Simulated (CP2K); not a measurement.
# PM3 run of CH4SSiTe (SMILES [SiH3]C(=S)[TeH])

Aim: the energy difference between two shapes of CH4SSiTe at PM3, from 2 runs. 

The results are computed with CP2K 2026.2.

2 further runs of the same task are left out: 1 that didn't finish, 1 set aside as unsound or not needed.

### Step 1. The system as given

The species is CH4SSiTe (8 atoms), meant as a singlet with charge 0. SMILES: `[SiH3]C(=S)[TeH]`. Geometry: a GFN2-xTB relaxation, a rough one for these elements and not checked as a minimum. This is one conformer, not always the lowest.

Bond lengths: Si1–C2 1.901 Å, C2–S3 1.631 Å, C2–Te4 2.107 Å, Si1–H5 1.465 Å, Si1–H6 1.462 Å, Si1–H7 1.456 Å, Te4–H8 1.644 Å. Angles: Si1–C2–S3 117.6°, Si1–C2–Te4 122.4°, S3–C2–Te4 120.0°, C2–Si1–H5 107.7°, C2–Si1–H6 105.7°, C2–Si1–H7 106.9°, C2–Te4–H8 91.8°, H5–Si1–H6 111.1°, H5–Si1–H7 112.2°, H6–Si1–H7 112.8°.

### Step 2. Energy and forces at PM3

The input, molecule.inp:

```
&GLOBAL
    PROJECT_NAME molecule
    RUN_TYPE ENERGY_FORCE
    PRINT_LEVEL MEDIUM
&END
&FORCE_EVAL
    METHOD QUICKSTEP
    &DFT
        &QS
            METHOD PM3
            EPS_DEFAULT 1.0E-10
            &SE
                &COULOMB
                    CUTOFF [angstrom] 50
                    RC_RANGE [angstrom] 0
                &END
                &EXCHANGE
                    CUTOFF [angstrom] 50
                    RC_RANGE [angstrom] 0
                &END
            &END
        &END
        &POISSON
            PERIODIC NONE
            POISSON_SOLVER ANALYTIC
        &END
        &SCF
            SCF_GUESS ATOMIC
            EPS_SCF 1.0E-06
            MAX_SCF 50
            &OT
                MINIMIZER DIIS
                PRECONDITIONER FULL_SINGLE_INVERSE
            &END
            &OUTER_SCF
                EPS_SCF 1.0E-06
                MAX_SCF 8
            &END
        &END
        &PRINT
            &MOMENTS
                PERIODIC F
                REFERENCE COM
                MAX_MOMENT 1
            &END
            &MO_CUBES
                NLUMO 1
                NHOMO -1
                WRITE_CUBE F
            &END
            &HIRSHFELD OFF
            &END
        &END
    &END
    &SUBSYS
        &CELL
            ABC 11.8 12.2 10
            PERIODIC NONE
        &END
        &COORD
            Si    -0.278140     0.967530    -0.362410
            C      0.821560    -0.422850     0.325120
            S      2.374210    -0.058470     0.668880
            Te     0.079250    -2.352860     0.729330
            H     -1.356310     0.343530    -1.133170
            H     -0.804710     1.669190     0.806920
            H      0.573720     1.809790    -1.190700
            H     -1.409570    -1.955850     0.156020
        &END
        &TOPOLOGY
            &CENTER_COORDINATES
            &END
        &END
    &END
    &PRINT
        &FORCES ON
        &END
    &END
&END
```

Launch:

```
$ OMP_NUM_THREADS=1 cp2k.psmp -i molecule.inp > molecule.out 2>&1
```

The program printed:

```text
CP2K| version string:                                       CP2K version 2026.2
[...]
 GLOBAL| Method name                                                        CP2K
[...]
 GLOBAL| Run type                                                   ENERGY_FORCE
[...]
                             - Atoms:                                          8
[...]
                             - Spherical basis functions:                     20
[...]
 Number of electrons:                                                         24
[...]
     1 OT DIIS     0.80E-01    0.0     0.26008973       -19.8506453168 -1.99E+01
[...]
     8 OT DIIS     0.80E-01    0.0     0.00000093       -22.2743116589 -1.10E-10
  *** SCF run converged in     8 steps ***
  Core-core repulsion energy [eV]:                           1100.54633962922685
  Core Hamiltonian energy [eV]:                              -912.49114510877075
  Two-electron integral energy [eV]:                        -1588.34007842488677
  Electronic energy [eV]:                                   -1706.66118432121425
  Total energy [eV]:                                         -606.11484469198729
  Atomic reference energy [eV]:                               608.92538762387289
  Heat of formation [kcal/mol]:                                64.81266484944936
[...]
 SE_DIPOLE| Moment [Debye]          2.18211263       0.80266304       0.26948222
 SE_DIPOLE| Derivative [a.u.]       0.00000000       0.00000000       0.00000000
 *** WARNING in qs_scf_post_se.F:140 :: Printing of MO cube files not ***
 *** implemented for Semi-Empirical method.                           ***
 ENERGY| Total FORCE_EVAL ( QS ) energy [hartree]            -22.274311658983823
 FORCES| Atomic forces [hartree/bohr]
 FORCES|   Atom     x               y               z               |f|
 FORCES|      1  1.59097195E-02 -3.25468215E-02  1.24313714E-02   3.83008323E-02
 FORCES|      2  5.65434389E-02  4.48259668E-02  5.11874247E-03   7.23376065E-02
 FORCES|      3 -5.83672352E-02 -2.07129260E-02 -1.14921742E-02   6.29907098E-02
 FORCES|      4  5.28130843E-03 -3.54277677E-03  2.53545765E-03   6.84631517E-03
 FORCES|      5 -6.31215558E-03 -3.95843909E-04 -4.34256588E-03   7.67188887E-03
 FORCES|      6 -4.23356286E-03  5.91896886E-03  4.31229952E-03   8.45891093E-03
 FORCES|      7  2.23914069E-03  7.97721658E-03 -5.73807255E-03   1.00784529E-02
 FORCES|      8 -1.10606538E-02 -1.52378404E-03 -2.82505832E-03   1.15169846E-02
 FORCES| Sum     1.73472348E-18  2.35922393E-16 -2.77555756E-16
 FORCES| Total atomic force                                       3.64279539E-16
[...]
```

Run time: 1.4 s. Hardware: 1 thread of Intel Xeon Platinum 8488C (Sapphire Rapids), shared host; peak memory 0.19 GiB.

### Step 3. The distorted shape at the same level

The input, mol.inp:

```
&GLOBAL
   PROJECT mol
   RUN_TYPE ENERGY_FORCE
   PRINT_LEVEL MEDIUM
&END GLOBAL

&FORCE_EVAL
   METHOD QS
   &DFT
      CHARGE 0
      MULTIPLICITY 1
      ! Quickstep
      &QS
         METHOD PM3
         EPS_DEFAULT 1.0E-10
         &SE
            &COULOMB
               CUTOFF [angstrom] 50
               RC_RANGE [angstrom] 0
            &END COULOMB
            &EXCHANGE
               CUTOFF [angstrom] 50
               RC_RANGE [angstrom] 0
            &END EXCHANGE
         &END SE
      &END QS
      ! cluster boundary conditions
      &POISSON
         PERIODIC NONE
         POISSON_SOLVER ANALYTIC
      &END POISSON
      ! self-consistent field
      &SCF
         SCF_GUESS ATOMIC
         EPS_SCF 1.0E-06
         MAX_SCF 50
         &OT ON
            MINIMIZER DIIS
            PRECONDITIONER FULL_SINGLE_INVERSE
         &END OT
         &OUTER_SCF
            EPS_SCF 1.0E-06
            MAX_SCF 8
         &END OUTER_SCF
      &END SCF
      ! extra output
      &PRINT
         &MOMENTS
            PERIODIC F
            REFERENCE COM
            MAX_MOMENT 1
         &END MOMENTS
         &MO_CUBES
            NLUMO 1
            NHOMO -1
            WRITE_CUBE F
         &END MO_CUBES
         &HIRSHFELD OFF
         &END HIRSHFELD
      &END PRINT
   &END DFT
   ! structure
   &SUBSYS
      ! vacuum box
      &CELL
         ABC [angstrom] 11.8 12.2 10.1
         PERIODIC NONE
      &END CELL
      &COORD
         Si    -0.279937     0.962932    -0.368618
         C      0.823850    -0.436063     0.354924
         S      2.381214    -0.084094     0.648516
         Te     0.088862    -2.327110     0.702759
         H     -1.358562     0.350484    -1.157588
         H     -0.801860     1.691572     0.833181
         H      0.590910     1.836229    -1.217199
         H     -1.433314    -1.937887     0.201921
      &END COORD
      &TOPOLOGY
         &CENTER_COORDINATES
         &END CENTER_COORDINATES
      &END TOPOLOGY
   &END SUBSYS
   ! extra output
   &PRINT
      &FORCES ON
      &END FORCES
   &END PRINT
&END FORCE_EVAL
```

Launch:

```
$ OMP_NUM_THREADS=1 cp2k.psmp -i mol.inp > mol.out 2>&1
```

The program printed:

```text
CP2K| version string:                                       CP2K version 2026.2
[...]
 GLOBAL| Method name                                                        CP2K
[...]
 GLOBAL| Run type                                                   ENERGY_FORCE
[...]
                             - Atoms:                                          8
[...]
                             - Spherical basis functions:                     20
[...]
 Number of electrons:                                                         24
[...]
     1 OT DIIS     0.80E-01    0.0     0.25895088       -19.8607413398 -1.99E+01
[...]
     7 OT DIIS     0.80E-01    0.0     0.00000070       -22.2741392066 -1.32E-10
  *** SCF run converged in     7 steps ***
  Core-core repulsion energy [eV]:                           1102.42593782036624
  Core Hamiltonian energy [eV]:                              -912.08921330444002
  Two-electron integral energy [eV]:                        -1592.89375308423587
  Electronic energy [eV]:                                   -1708.53608984655807
  Total energy [eV]:                                         -606.11015202619171
  Atomic reference energy [eV]:                               608.92538762387289
  Heat of formation [kcal/mol]:                                64.92088030206061
[...]
 SE_DIPOLE| Moment [Debye]          2.13963687       0.89889481       0.26580529
 SE_DIPOLE| Derivative [a.u.]       0.00000000       0.00000000       0.00000000
 *** WARNING in qs_scf_post_se.F:140 :: Printing of MO cube files not ***
 *** implemented for Semi-Empirical method.                           ***
 ENERGY| Total FORCE_EVAL ( QS ) energy [hartree]            -22.274139206670178
 FORCES| Atomic forces [hartree/bohr]
 FORCES|   Atom     x               y               z               |f|
 FORCES|      1  1.96223201E-02 -2.37869488E-02  1.63847439E-02   3.49186800E-02
 FORCES|      2  5.58586968E-02  5.78574495E-02 -5.53033893E-03   8.06118050E-02
 FORCES|      3 -5.56341806E-02 -1.89693807E-02 -7.91887660E-03   5.93102695E-02
 FORCES|      4 -1.07614089E-03 -1.62393862E-02  4.82861838E-03   1.69761980E-02
 FORCES|      5 -5.07760591E-03 -1.47292186E-04 -2.60482436E-03   5.70866768E-03
 FORCES|      6 -1.66938761E-03  1.31527166E-03 -3.66560399E-03   4.23715082E-03
 FORCES|      7 -2.84305562E-03  1.37705880E-03  3.95880884E-04   3.18370505E-03
 FORCES|      8 -9.18064618E-03 -1.40677195E-03 -1.88959932E-03   9.47807244E-03
 FORCES| Sum    -2.84494650E-16 -3.05311332E-16  8.32667268E-17
 FORCES| Total atomic force                                       4.25541494E-16
[...]
```

It took 1.3 s on 1 thread of Intel Xeon Platinum 8488C (Sapphire Rapids), shared host; peak memory 0.18 GiB.

### Step 4. Summary of results

Level: PM3.

| quantity | value |
| --- | --- |
| first shape: total energy | -22.27431 Eh |
| first shape: dipole moment | 2.34 D |
| first shape: heat of formation at this unrelaxed shape | 64.8 kcal/mol |
| first shape: largest force on an atom | 3.720 eV/Å |
| distorted shape: total energy | -22.27414 Eh |
| distorted shape: dipole moment | 2.34 D |
| distorted shape: heat of formation at this unrelaxed shape | 64.9 kcal/mol |
| distorted shape: largest force on an atom | 4.145 eV/Å |
| energy change with the atoms displaced | 0.005 eV |

What this shows: With the atoms displaced the energy rises by 0.00 eV (0.5 kJ/mol). The first shape isn't relaxed at this level, so the change isn't measured from a minimum. The largest force (first shape) is 3.72 eV/Å: the shape isn't a stationary point for this species at this level.
